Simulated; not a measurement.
# SnPb3: a trial structure relaxed, part 3 of 3

Aim: relax SnPb3 from this start, TiAl3 (D0_22) type (I4/mmm, No. 139), and see where it ends.

DFT PBE, scalar-relativistic, plane waves, PAW. The steps go on from the part before.

## Step 4: Changed: mp_grid.shift [0.5, 0.5, 0.5], xc lda, mixing.algorithm anderson, mixing.beta 0.2, mixing.ndim 8, ecutwfc left out

input.yaml reads:

```yaml
crystal:
  lattice:
    - [-2.5098433295, 2.5098433295, 4.932731768]
    - [2.5098433295, -2.5098433295, 4.932731768]
    - [2.5098433295, 2.5098433295, -4.932731768]
  atoms:
    - { symbol: Sn, position: [0.0, 0.0, 0.0] }
    - { symbol: Pb, position: [0.5, 0.5, 0.0] }
    - { symbol: Pb, position: [0.25, 0.75, 0.5] }
    - { symbol: Pb, position: [0.75, 0.25, 0.5] }
kpoints:
  mp_grid: { grid: [14, 14, 14], shift: [0.5, 0.5, 0.5] }
hamiltonian:
  xc: lda
scf:
  occupations: { method: gaussian, width: 0.1 }
  mixing: { algorithm: anderson, beta: 0.2, ndim: 8 }
output:
  forces: true
  eigenvalues: true
  stress: true
```

On the command line:

```
dft run input.yaml --threads 1 --pin off --max-ram 2560MiB --backend cpu --events-out ev --progress --plain --runs-dir out
```

What it wrote (excerpt; [...] marks lines left out):

```text
Warning: RAYON_NUM_THREADS=1 ignored (pool sized by the plan → 1); use --threads N
[...]
Pseudopotentials: kind: paw
Pseudopotential: Sn, paw, valence charge 14, recommended cutoff 420 eV (normal), Sn.paw
Pseudopotential: Pb, paw, valence charge 14, recommended cutoff 420 eV (normal), Pb.paw
Functional definition: SPW92
[...]
Crystal: 4 atoms, lattice volume = 124.291 Å³
Basis set: ecut = 420 eV, 2429 PW (Γ)
[...]
--- Forces (eV/Å), atoms counted from 1 ---
  atom   1  Sn     0.00000000    -0.00000000    -0.00000000
  atom   2  Pb     0.00000000     0.00000000     0.00000000
  atom   3  Pb    -0.00000000     0.00000000    -0.00000000
  atom   4  Pb     0.00000000    -0.00000000     0.00000000
[...]
--- Stress (GPa, compression-positive) ---
       -4.049240       0.000000       0.000000
        0.000000      -4.049240      -0.000000
        0.000000      -0.000000      -3.819289
  P = ⅓ Tr σ = -3.9726 GPa (-39.726 kbar)
--- Band table (eV; the first three rows and the last of 240) ---
[...]
```

Wall time 33 s (1 thread of Intel Xeon 6975P-C (Granite Rapids), shared host); peak memory 0.93 GiB.

```
    run     ending   energy change  pressure (GPa)  gap (eV)  force (eV/Å)  cycles     time
 step 3  converged               -             0.0      0.00          0.00       -  3.5 min
variant  converged  not comparable            -4.0      0.00          0.00      11     33 s
```

After a change of functional the difference of the totals has no physical meaning; the pressure goes from 0.0 to -4.0 GPa. The k-point mesh changed too.

## Step 5: Results

The summary covers parts 1 to 3. Changes of volume or cell count from the first structure of part 1.

Formation energies count from the elements, computed with the same settings in runs not shown here.

| quantity | value |
| --- | --- |
| cell (conventional) | a = 5.020 Å, b = 5.020 Å, c = 9.865 Å, α = 90.00°, β = 90.00°, γ = 90.00° |
| space group | I4/mmm (No. 139) |
| volume | 31.07 Å³/atom |
| gap on the mesh | none (metal) |
| formation energy from the elements | +0.021 eV/atom |

**Reading.** The space group stayed I4/mmm, and from the first guess the volume went from 30.57 to 31.07 Å³/atom. The formation energy of +0.02 eV/atom is positive, so the elements lie lower than this structure; another structure of the compound can lie lower. The runs treat Pb without spin-orbit coupling.
